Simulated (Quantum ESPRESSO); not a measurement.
# MgGe4 (I4/mmm) in Quantum ESPRESSO: equation of state with WC+D2

Aim: the equation of state of MgGe4 with WC+D2.

Program: Quantum ESPRESSO 7.5. These are calculated values, not measurements. Logs are shortened: lines on timing, memory, paths and dates and some standing lists are left out, and cuts for length are marked.

### Step 1. Starting point

The structure is tetragonal, space group I4/mmm (No. 139). The conventional cell has a = 4.266 Å, b = 4.266 Å, c = 10.346 Å, α = 90.00°, β = 90.00°, γ = 90.00°. Mg (site symmetry 4/mmm) has 16 Ge at 3.26 to 3.35 Å as nearest neighbours. Around Ge (site symmetry -4m2) lie 4 Ge at 2.52 Å. Around Ge (site symmetry 4mm) lie 5 Ge at 2.48 to 2.52 Å.

The cell was built by a generator and needn't be a form met in nature.

### Step 2. Equation of state, WC+D2

Contents of run.py:

```python
import numpy as np
from ase.calculators.espresso import Espresso, EspressoProfile
from ase.io import read

atoms = read('POSCAR')

input_data = {
    'control': {'calculation': 'scf', 'prefix': 'pwscf', 'outdir': './tmp', 'tprnfor': True, 'tstress': True, 'disk_io': 'nowf'},
    'system': {'ecutwfc': 45.0, 'ecutrho': 360.0, 'nbnd': 44, 'input_dft': 'wc', 'occupations': 'smearing', 'smearing': 'mv', 'degauss': 0.00734986, 'vdw_corr': 'grimme-d2'},
    'electrons': {'conv_thr': 1e-09, 'electron_maxstep': 120, 'mixing_beta': 0.5},
}
pseudopotentials = {'Mg': 'mg_pbe_v1.4.uspp.F.UPF', 'Ge': 'ge_pbe_v1.4.uspp.F.UPF'}
profile = EspressoProfile(command='pw.x', pseudo_dir='pseudo')
dft = Espresso(profile=profile, input_data=input_data, pseudopotentials=pseudopotentials, kpts=(4, 4, 4), koffset=(0, 0, 0))
atoms.calc = dft

from ase.eos import EquationOfState
from ase.units import GPa
cell, v, e = atoms.cell.copy(), [], []
for x in [0.94, 0.96, 0.98, 1.0, 1.02, 1.04, 1.06]:
    atoms.set_cell(cell * x ** (1 / 3), scale_atoms=True)
    v.append(atoms.get_volume() / len(atoms))
    e.append(atoms.get_potential_energy() / len(atoms))
    print(f'V {v[-1]:.6f} A^3/atom  E {e[-1]:.8f} eV/atom')
v0, e0, b0 = EquationOfState(v, e, eos='birchmurnaghan').fit()
print(f'V0 {v0:.5f} A^3/atom  E0 {e0:.6f} eV/atom  B0 {b0 / GPa:.2f} GPa')
```

Contents of POSCAR:

```
MgGe4
1.0
   -2.1328331200      2.1328331200      5.1728441700
    2.1328331200     -2.1328331200      5.1728441700
    2.1328331200      2.1328331200     -5.1728441700
Mg Ge
1 4
Direct
    0.0000000000      0.0000000000      0.0000000000
    0.7500000000      0.2500000000      0.5000000000
    0.2500000000      0.7500000000      0.5000000000
    0.3800000000      0.3800000000      0.0000000000
    0.6200000000      0.6200000000      0.0000000000
```

Potentials or basis: GBRV 1.5 PBE.

On the command line:

```sh
> OMP_NUM_THREADS=1 python run.py
```

Standard output:

```text
<dir> UserWarning: The minimum volume of your fit is not in your volumes.  You may not have a minimum in your dataset!
  warnings.warn(
V 17.695425 A^3/atom  E -2663.52437603 eV/atom
V 18.071923 A^3/atom  E -2663.55232759 eV/atom
V 18.448421 A^3/atom  E -2663.57472343 eV/atom
V 18.824920 A^3/atom  E -2663.59207128 eV/atom
V 19.201418 A^3/atom  E -2663.60486703 eV/atom
V 19.577917 A^3/atom  E -2663.61363375 eV/atom
V 19.954415 A^3/atom  E -2663.61873300 eV/atom
V0 20.36459 A^3/atom  E0 -2663.620542 eV/atom  B0 67.63 GPa
```

espresso.pwi:

```text
&CONTROL
   calculation      = 'scf'
   tstress          = .true.
   tprnfor          = .true.
   outdir           = './tmp'
   prefix           = 'pwscf'
   disk_io          = 'nowf'
   pseudo_dir       = 'pseudo'
/
&SYSTEM
   nbnd             = 44
   ecutwfc          = 45.0
   ecutrho          = 360.0
   occupations      = 'smearing'
   degauss          = 0.00734986
   smearing         = 'mv'
   input_dft        = 'wc'
   vdw_corr         = 'grimme-d2'
   ntyp             = 2
   nat              = 5
   ibrav            = 0
/
&ELECTRONS
   electron_maxstep = 120
   conv_thr         = 1e-09
   mixing_beta      = 0.5
/
&IONS
/
&CELL
/
&FCP
/
&RISM
/
ATOMIC_SPECIES
Mg 24.305 mg_pbe_v1.4.uspp.F.UPF
Ge 72.63 ge_pbe_v1.4.uspp.F.UPF

K_POINTS automatic
4 4 4  0 0 0

CELL_PARAMETERS angstrom
-2.17466399723878 2.17466399723878 5.27429824412401
2.17466399723878 -2.17466399723878 5.27429824412401
2.17466399723878 2.17466399723878 -5.27429824412401

ATOMIC_POSITIONS angstrom
Mg 0.0000000000 0.0000000000 0.0000000000  
Ge 0.0000000000 2.1746639972 2.6371491221  
Ge 2.1746639972 0.0000000000 2.6371491221  
Ge -0.0000000000 0.0000000000 4.0084666655  
Ge 0.0000000000 -0.0000000000 6.5401298227
```

espresso.pwo:

```text
This program is part of the open-source Quantum ESPRESSO suite
     for quantum simulation of materials; please cite
         "P. Giannozzi et al., J. Phys.:Condens. Matter 21 395502 (2009);
         "P. Giannozzi et al., J. Phys.:Condens. Matter 29 465901 (2017);
         "P. Giannozzi et al., J. Chem. Phys. 152 154105 (2020);
     in publications or presentations arising from this work. More details at

Warning: card &CELL ignored
Warning: card &FCP ignored
Warning: card &RISM ignored

     IMPORTANT: XC functional enforced from input :
     Exchange-correlation= WC
                           (   1   4  11   4   0   0   0)
     Any further DFT definition will be discarded
     Please, verify this is what you really want

     Message from routine setup:
     using ibrav=0 with symmetry is DISCOURAGED, use correct ibrav instead

     G-vector sticks info
     --------------------
     sticks:   dense  smooth     PW     G-vecs:    dense   smooth      PW
     Sum        3311    1655    563                77641    27451    5449

     Using Slab Decomposition

     bravais-lattice index     =            0
     lattice parameter (alat)  =      11.5376  a.u.
     unit-cell volume          =     673.2953 (a.u.)^3
     number of atoms/cell      =            5
     number of atomic types    =            2
     number of electrons       =        66.00
     number of Kohn-Sham states=           44
     kinetic-energy cutoff     =      45.0000  Ry
     charge density cutoff     =     360.0000  Ry
     scf convergence threshold =      1.0E-09
     mixing beta               =       0.5000
     number of iterations used =            8  plain     mixing
     Exchange-correlation= WC
                           (   1   4  11   4   0   0   0)

[... 236 lines left out ...]
   -15.0894 -15.0812 -15.0812 -15.0633 -15.0404 -15.0402 -15.0402 -15.0336
    -3.5815  -0.1612   3.3616   4.5324   5.0478   5.0478   7.3841   8.6546
     8.6546   9.8859  10.0822  11.2323  12.4418  12.4418  14.5250  14.5250
    14.8098  15.7020  15.8065  16.6936

          k =-1.4038-0.3509-0.1447 (  3428 PWs)   bands (ev):

   -67.1790 -33.9399 -33.9354 -33.9352 -15.2915 -15.2614 -15.2539 -15.2488
   -15.2471 -15.2409 -15.2366 -15.2002 -15.1758 -15.1413 -15.1380 -15.1253
   -15.1024 -15.0749 -15.0645 -15.0586 -15.0479 -15.0335 -15.0270 -15.0177
    -2.9328  -0.7404   1.5850   5.1808   5.3716   5.6489   7.5505   8.7014
     8.8066   9.6215  10.4883  11.5175  11.8457  12.7096  13.1001  14.2615
    14.3434  14.7398  15.1583  17.2823

          k = 0.0000 0.7019 0.0000 (  3433 PWs)   bands (ev):

   -67.1790 -33.9399 -33.9355 -33.9352 -15.2894 -15.2669 -15.2664 -15.2663
   -15.2366 -15.2245 -15.2241 -15.1977 -15.1952 -15.1611 -15.1373 -15.0908
   -15.0900 -15.0775 -15.0748 -15.0661 -15.0393 -15.0339 -15.0323 -15.0144
    -2.0479  -1.4285   1.4897   3.6366   5.7542   6.5585   7.1221   7.1493
     7.8931  10.6447  11.0506  11.2268  12.8404  13.5297  13.8550  14.1859
    14.4989  15.3227  15.8490  17.9987

          k =-1.0528-0.3509 0.0000 (  3428 PWs)   bands (ev):

   -67.1790 -33.9399 -33.9354 -33.9354 -15.3010 -15.2629 -15.2581 -15.2513
   -15.2507 -15.2396 -15.2284 -15.1883 -15.1829 -15.1629 -15.1285 -15.1169
   -15.1111 -15.0751 -15.0695 -15.0660 -15.0313 -15.0230 -15.0191 -15.0177
    -2.3568  -0.7520   1.0716   3.5304   4.6447   6.8064   7.4625   8.5620
     8.9874  10.3627  10.7312  11.1378  11.5873  12.1739  12.6201  14.8032
    16.1431  16.5382  16.6815  17.2806

          k =-1.4038-1.4038-0.5788 (  3414 PWs)   bands (ev):

   -67.1790 -33.9399 -33.9353 -33.9353 -15.2732 -15.2688 -15.2479 -15.2479
   -15.2435 -15.2435 -15.2425 -15.1995 -15.1909 -15.1643 -15.1131 -15.1080
   -15.0909 -15.0856 -15.0856 -15.0603 -15.0326 -15.0326 -15.0313 -15.0283
    -3.3142  -0.9952   3.3163   4.8620   4.8620   6.7063   7.5649   7.8668
     9.6161   9.6161  10.4917  12.0388  12.0388  12.5457  13.4770  13.6123
    13.6123  14.2809  15.5885  16.2267

     the Fermi energy is     9.3844 ev

!    total energy              =    -978.86191535 Ry
     estimated scf accuracy    <          1.3E-11 Ry
     smearing contrib. (-TS)   =       0.00005261 Ry
     internal energy E=F+TS    =    -978.86196795 Ry

     The total energy is F=E-TS. E is the sum of the following terms:
     one-electron contribution =    -622.67131108 Ry
     hartree contribution      =     364.41011352 Ry
     xc contribution           =    -248.99721016 Ry
     ewald contribution        =    -471.47187162 Ry
     Dispersion Correction     =      -0.13168862 Ry

     convergence has been achieved in   9 iterations

     Forces acting on atoms (cartesian axes, Ry/au):

     atom    1 type  1   force =     0.00000000    0.00000000    0.00000000
     atom    2 type  2   force =     0.00000000    0.00000000    0.00000000
     atom    3 type  2   force =    -0.00000000   -0.00000000    0.00000000
     atom    4 type  2   force =     0.00000000   -0.00000000    0.02857313
     atom    5 type  2   force =     0.00000000    0.00000000   -0.02857313

     Total force =     0.040409     Total SCF correction =     0.000010

     Computing stress (Cartesian axis) and pressure

          total   stress  (Ry/bohr**3)                   (kbar)     P=       12.70
   0.00013441  -0.00000000   0.00000000           19.77       -0.00        0.00
  -0.00000000   0.00013441  -0.00000000           -0.00       19.77       -0.00
  -0.00000000  -0.00000000  -0.00000986           -0.00       -0.00       -1.45

=------------------------------------------------------------------------------=
   JOB DONE.
=------------------------------------------------------------------------------=
```

Run time: 4.5 min. Hardware: 1 thread of Intel Xeon 6975P-C (Granite Rapids), shared host; peak memory 0.38 GiB.

What came out:

```yaml
Equilibrium_volume: "20.36 Å³/atom (rough: see the caveat)"
Bulk_modulus_at_fixed_shape_and_positions: 68 GPa (rough)
```

Energy against volume, from the lowest point:
```csv
volume (Å³/atom),energy (meV/atom)
17.695,94.36
18.072,66.41
18.448,44.01
18.825,26.66
19.201,13.87
19.578,5.10
19.954,0.00
```

Caveat: the k mesh is coarse (spacing up to 0.52 Å⁻¹), so the values aren't converged; D2 keeps the scale fitted for PBE; the potentials were made for another functional, which shifts forces and pressure; the minimum lies near or beyond the end of the volumes run; the cell was scaled at fixed shape and fractional positions, which overstates the stiffness of a crystal with free parameters, most of all of layers and chains.

### Step 3. The reference run

An earlier run on the cell as given: functional PBE; potentials or basis SSSP 1.3 efficiency PBE; cutoff 748 eV; density cutoff 5987 eV; k mesh 9 × 9 × 9; occupations fermi-dirac, width 0.05 eV; no spin polarisation.

* Pressure: 13.1 GPa
* Largest force: 0.771 eV/Å
* Band gap on the k mesh: none (metal or under the smearing width)
